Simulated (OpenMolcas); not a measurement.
# TiHCl3O (SMILES Cl[Ti](Cl)(Cl)O), step by step

Wanted: a series of 8 runs (HF/ANO-S-MB, CASSCF(6,8)/ANO-S-VDZP, MC-PDFT[ftLSDA](6,8)/ANO-S-VDZP, CASPT2(6,8)/ANO-S-VDZP, PC-NEVPT2(6,8)/ANO-S-VDZP, MC-PDFT[tBLYP](6,8)/ANO-S-VDZP, RASPT2(6,10)/ANO-S-VDZP, CASPT2[IPEA 0.15](5,8)/ANO-S-VDZP) of Cl3HOTi. 

Program for the calculation: OpenMolcas 26.06.

1 further run of the same task is left out (set aside as unsound or not needed).

### 1 Starting point

The species is TiHCl3O (6 atoms), meant as a singlet with charge 0. As SMILES, `Cl[Ti](Cl)(Cl)O`. The coordinates come from a PBE0-D4/def2-TZVP relaxation.

Bond lengths: Cl1–Ti2 2.179 Å, Ti2–Cl3 2.179 Å, Ti2–Cl4 2.180 Å, Ti2–O5 1.745 Å, O5–H6 0.958 Å. Angles: Cl1–Ti2–Cl3 108.5°, Cl1–Ti2–Cl4 110.3°, Cl1–Ti2–O5 109.1°, Cl3–Ti2–Cl4 110.3°, Cl3–Ti2–O5 109.1°, Cl4–Ti2–O5 109.5°, Ti2–O5–H6 146.9°.

### 2 A single-point energy at HF/ANO-S-MB (run 1)

Input file step1.inp:

```
* Cl3HOTi Hartree-Fock
>>> EXPORT MOLCAS_PRINT=2
&GATEWAY
Coord
6
bohr
Cl    -3.07883629    -1.57098602     2.57153931
Ti    -0.15227413    -0.65662314    -0.17702954
Cl     3.32085351    -2.57562112     0.92231863
Cl    -1.31033609    -1.84951275    -3.94565366
O      0.36261955     2.59996079    -0.16523765
H      0.85801125     4.05276334     0.79404402
Basis=ANO-S-MB
Group=NoSym
&SEWARD
&SCF
PrOrbitals=1
```

On the command line:

```sh
$ export MOLCAS_MEM=1860
$ pymolcas step1.inp > step1.log
```

The log of the run:

```text
--- Start Module: gateway ---
[...]
--- Stop Module: gateway /rc=_RC_ALL_IS_WELL_ ---
--- Start Module: seward ---
[...]
      Basis functions           51
--- Stop Module: seward /rc=_RC_ALL_IS_WELL_ ---
[...]
--- Start Module: scf ---
[...]
       Convergence after  12 Iterations
[...]
::    Total SCF energy                              -2302.4442186104
[...]
      Total spin, S                                     0.0000000000
[...]
      Total electronic charge=   82.000000
      Total            charge=   -0.000000
[...]
      Dipole Moment (debye):
      Origin of the operator (angstrom)=   -0.1184   -0.6090   -0.0814
                   X=  7.3190E-01               Y=  2.9234E+00               Z=  9.7171E-01           Total=  3.1664E+00
      Quadrupole Moment (debye*angstrom):
[...]
--- Stop Module: scf /rc=_RC_ALL_IS_WELL_ ---
[...]
```

It took 5.4 s on 1 thread of AMD EPYC 7R43 (Zen 3), shared host; peak memory 0.38 GiB.

### 3 The excited states at CASSCF(6,8)/ANO-S-VDZP (RICD fitting, 2 states averaged) (run 2)

Input file step2.inp:

```
&GATEWAY
Coord
6
bohr
Cl    -3.07883629    -1.57098602     2.57153931
Ti    -0.15227413    -0.65662314    -0.17702954
Cl     3.32085351    -2.57562112     0.92231863
Cl    -1.31033609    -1.84951275    -3.94565366
O      0.36261955     2.59996079    -0.16523765
H      0.85801125     4.05276334     0.79404402
Basis=ANO-S-MB
Group=NoSym
&SEWARD
&RASSCF
FileOrb=$CurrDir/step1.ScfOrb
Alter=3
1 31 39
1 34 40
1 35 41
Spin=1
Nactel=6 0 0
Inactive=38
Ras2=8
CIRoot=2 2 1
OrbListing=Nothing
>>> COPY $Project.RunFile RUNFIL1
>>> COPY $Project.RasOrb INPORB
&GATEWAY
Coord
6
bohr
Cl    -3.07883629    -1.57098602     2.57153931
Ti    -0.15227413    -0.65662314    -0.17702954
Cl     3.32085351    -2.57562112     0.92231863
Cl    -1.31033609    -1.84951275    -3.94565366
O      0.36261955     2.59996079    -0.16523765
H      0.85801125     4.05276334     0.79404402
Basis=ANO-S-VDZP
Group=NoSym
RICD
&SEWARD
>>> COPY $Project.RunFile RUNFIL2
&EXPBAS
&RASSCF
FileOrb=$Project.ExpOrb
Spin=1
Nactel=6 0 0
Inactive=38
Ras2=8
CIRoot=2 2 1
OrbListing=Nothing
OrbAppear=Compact
```

On the command line:

```sh
$ export MOLCAS_MEM=1860
$ pymolcas step2.inp > step2.log
```

The log of the run:

```text
[...]
      Basis functions           51
[...]
      Number of active orbitals                  8
[...]
      Spin quantum number                      0.0
[...]
      Active orbitals                            8
[...]
      Number of CSFs                          1176
[...]
      Number of root(s) required                 2
[...]
      Convergence after 92 iterations
[...]
      Natural orbitals and occupation numbers for root  1
      sym 1:   1.936233   1.927551   1.971661   0.001991   0.000350   0.015867   0.072023   0.074324
      Natural orbitals and occupation numbers for root  2
      sym 1:   1.939763   1.965068   1.010091   0.000671   0.997113   0.001786   0.036893   0.048614
      ************************************************************************************************************************
      *                                                    Final results                                                     *
[...]
::    RASSCF root number  1 Total energy:  -2302.47879514
::    RASSCF root number  2 Total energy:  -2302.36852245
[...]
      Basis functions          107
[...]
      Convergence after 32 iterations
[...]
      Natural orbitals and occupation numbers for root  1
      sym 1:   1.941010   1.950272   1.978001   0.005376   0.004011   0.010376   0.045744   0.065209
      Natural orbitals and occupation numbers for root  2
      sym 1:   1.959703   1.970455   1.004523   0.000544   1.000144   0.003119   0.029097   0.032415
      ************************************************************************************************************************
      *                                                    Final results                                                     *
[...]
::    RASSCF root number  1 Total energy:  -2302.69818629
::    RASSCF root number  2 Total energy:  -2302.57276587
[...]
```

It took 40 s on 1 thread of AMD EPYC 7R43 (Zen 3), shared host; peak memory 0.38 GiB.

Runs 3 to 5 aren't shown in full; the table further down has their settings and results.

### 4 The excited states at MC-PDFT[tBLYP](6,8)/ANO-S-VDZP (RICD fitting, 2 states averaged) (run 6)

Input file step6.inp:

```
&GATEWAY
 Coord
 6
 bohr
 Cl    -3.07883629    -1.57098602     2.57153931
 Ti    -0.15227413    -0.65662314    -0.17702954
 Cl     3.32085351    -2.57562112     0.92231863
 Cl    -1.31033609    -1.84951275    -3.94565366
 O      0.36261955     2.59996079    -0.16523765
 H      0.85801125     4.05276334     0.79404402
 Basis=ANO-S-VDZP
 Group=NoSym
 RICD

&SEWARD

&RASSCF
 FileOrb=$CurrDir/step2.RasOrb
 Spin=1
 Nactel=6 0 0
 Inactive=38
 Ras2=8
 CIRoot=2 2 1
 OrbListing=Nothing
 OrbAppear=Compact
 XMSI

&MCPDFT
 KSDFT=T:BLYP
 MSPDFT
```

On the command line:

```sh
$ export MOLCAS_MEM=1860
$ pymolcas step6.inp > step6.log
```

The log of the run:

```text
[...]
      Basis functions          107
[...]
      Number of active orbitals                  8
[...]
      Spin quantum number                      0.0
[...]
      Active orbitals                            8
[...]
      Number of CSFs                          1176
[...]
      Number of root(s) required                 2
[...]
      Convergence after  7 iterations
[...]
      printout of CI-coefficients larger than  0.05 for root  1
      energy=   -2302.698181
      conf/sym  11111111     Coeff  Weight
             1  22200000   0.94981 0.90213
             4  u22d0000  -0.06471 0.00419
            14  22u0000d  -0.08888 0.00790
            15  2u20d000  -0.08607 0.00741
            22  u220000d   0.12672 0.01606
           100  22000002  -0.06141 0.00377
[...]
      Natural orbitals and occupation numbers for root  1
      sym 1:   1.941016   1.950281   1.977988   0.005377   0.004012   0.010381   0.045734   0.065211
      Natural orbitals and occupation numbers for root  2
      sym 1:   1.959705   1.970457   1.004483   0.000544   1.000183   0.003118   0.029095   0.032414
      ************************************************************************************************************************
      *                                                    Final results                                                     *
[...]
::    RASSCF root number  1 Total energy:  -2302.69818113
::    RASSCF root number  2 Total energy:  -2302.57277103
[...]
      Dipole Moment (debye):
      Origin of the operator (angstrom)=   -0.1184   -0.6090   -0.0814
                   X= -1.1510E+00               Y=  1.2068E+00               Z= -5.2591E+00           Total=  5.5172E+00
      Quadrupole Moment (debye*angstrom):
[...]
::    MSPDFT root number  1 Total energy:  -2306.11809723
::    MSPDFT root number  2 Total energy:  -2305.98389269
[...]
```

It took 14 s on 1 thread of AMD EPYC 7R43 (Zen 3), shared host; peak memory 0.1 GiB.

Run 7 isn't shown in full; the table further down has it.

### 5 The doublet cation: the energy at CASPT2[IPEA 0.15](5,8)/ANO-S-VDZP (RICD fitting, ipea shift 0.15 Eh, pt2 variant SS) (run 8)

Input file step8.input:

```
* Cl3HOTi CASPT2

&GATEWAY
 Coord
 6
 angstrom
 Cl      -1.629250      -0.831330       1.360800
 Ti      -0.080580      -0.347470      -0.093680
 Cl       1.757320      -1.362960       0.488070
 Cl      -0.693400      -0.978720      -2.087950
 O        0.191890       1.375840      -0.087440
 H        0.454040       2.144630       0.420190
 Basis=ANO-S-VDZP
 Group=NoSym
 RICD

&SEWARD

&RASSCF
 FileOrb=$CurrDir/step2.RasOrb
 Spin=2
 Nactel=5 0 0
 Inactive=38
 Ras2=8
 OrbListing=Nothing
 OrbAppear=Compact

&CASPT2
 IPEA=0.15
 Imaginary=0.1
```

On the command line:

```sh
$ export MOLCAS_MEM=1860
$ pymolcas step8.input > step8.log
```

The log of the run:

```text
--- Start Module: gateway ---
[...]
      Basis functions          107
[...]
--- Start Module: rasscf ---
[...]
      Number of active orbitals                  8
[...]
      Spin quantum number                      0.5
[...]
      Active orbitals                            8
[...]
      Number of CSFs                          1008
[...]
      Number of root(s) required                 1
[...]
      Convergence after 39 iterations
[...]
      printout of CI-coefficients larger than  0.05 for root  1
      energy=   -2302.319825
      conf/sym  11111111     Coeff  Weight
             1  22u00000   0.97363 0.94796
           201  20u00020   0.09422 0.00888
           223  udu000ud   0.08010 0.00642
           240  02u00002   0.11227 0.01260
           252  uud000du  -0.05198 0.00270
           686  uuu000dd  -0.09190 0.00845
      Natural orbitals and occupation numbers for root  1
      sym 1:   1.942490   1.952088   1.001716   0.003546   0.003551   0.002114   0.043010   0.051484
      ************************************************************************************************************************
      *                                                    Final results                                                     *
[...]
::    RASSCF root number  1 Total energy:  -2302.31982497
[...]
      Total electronic charge=   81.000000
      Total            charge=    1.000000
[...]
      Dipole Moment (debye):
      Origin of the operator (angstrom)=   -0.1184   -0.6090   -0.0814
                   X= -7.3402E-01               Y=  2.6989E+00               Z= -4.5786E+00           Total=  5.3653E+00
      Center of Charge (angstrom)
[...]
      E2 (Variational):          -0.8477316422
      Total energy:           -2303.1675566122
[...]
      Reference weight:           0.74573
[...]
::    CASPT2 Root  1     Total energy:  -2303.16755661
[...]
```

Run time: 35 s. Hardware: 1 thread of AMD EPYC 7R43 (Zen 3), shared host; peak memory 0.11 GiB.

### 6 All runs side by side

| run | level | integral approximation | task | partner | energy (Eh) | dipole moment (D) of the reference | wall time |
| --- | --- | --- | --- | --- | --- | --- | --- |
| 1 | HF/ANO-S-MB | none | energy | base | -2302.444219 | 3.17 | 5.4 s |
| 2 | CASSCF(6,8)/ANO-S-VDZP (RICD fitting, 2 states averaged) | RICD | excited | base | -2302.698186 | 4.53 | 40 s |
| 3 | MC-PDFT[ftLSDA](6,8)/ANO-S-VDZP (RICD fitting, 2 states averaged) | RICD | excited | base | -2301.182243 | 4.53 | 14 s |
| 4 | CASPT2(6,8)/ANO-S-VDZP (RICD fitting, ipea shift 0.25 Eh, pt2 variant MS, 4 states averaged) | RICD | excited | base | -2303.570285 | 4.60 | 65 s |
| 5 | PC-NEVPT2(6,8)/ANO-S-VDZP (RICD fitting, pt2 variant QD-PC-NEVPT2, 2 states averaged) | RICD | excited | base | -2303.576858 | 4.53 | 20 s |
| 6 | MC-PDFT[tBLYP](6,8)/ANO-S-VDZP (RICD fitting, 2 states averaged) | RICD | excited | base | -2306.118097 | – | 14 s |
| 7 | RASPT2(6,10)/ANO-S-VDZP (RICD fitting, ipea shift 0.25 Eh, pt2 variant SS, 2 states averaged) | RICD | excited | base | not converged | – | 5.2 min |
| 8 | CASPT2[IPEA 0.15](5,8)/ANO-S-VDZP (RICD fitting, ipea shift 0.15 Eh, pt2 variant SS) | RICD | energy | cation | -2303.167557 | – | 35 s |

### 7 What came out

| quantity | value |
| --- | --- |
| doublet cation: total energy | -2303.16756 Eh |

**Reading.** In run 1 the basis is minimal, so the values are rough. All runs together took 8.4 min, the longest 5.2 min. 1 of the 8 runs did not end normally.
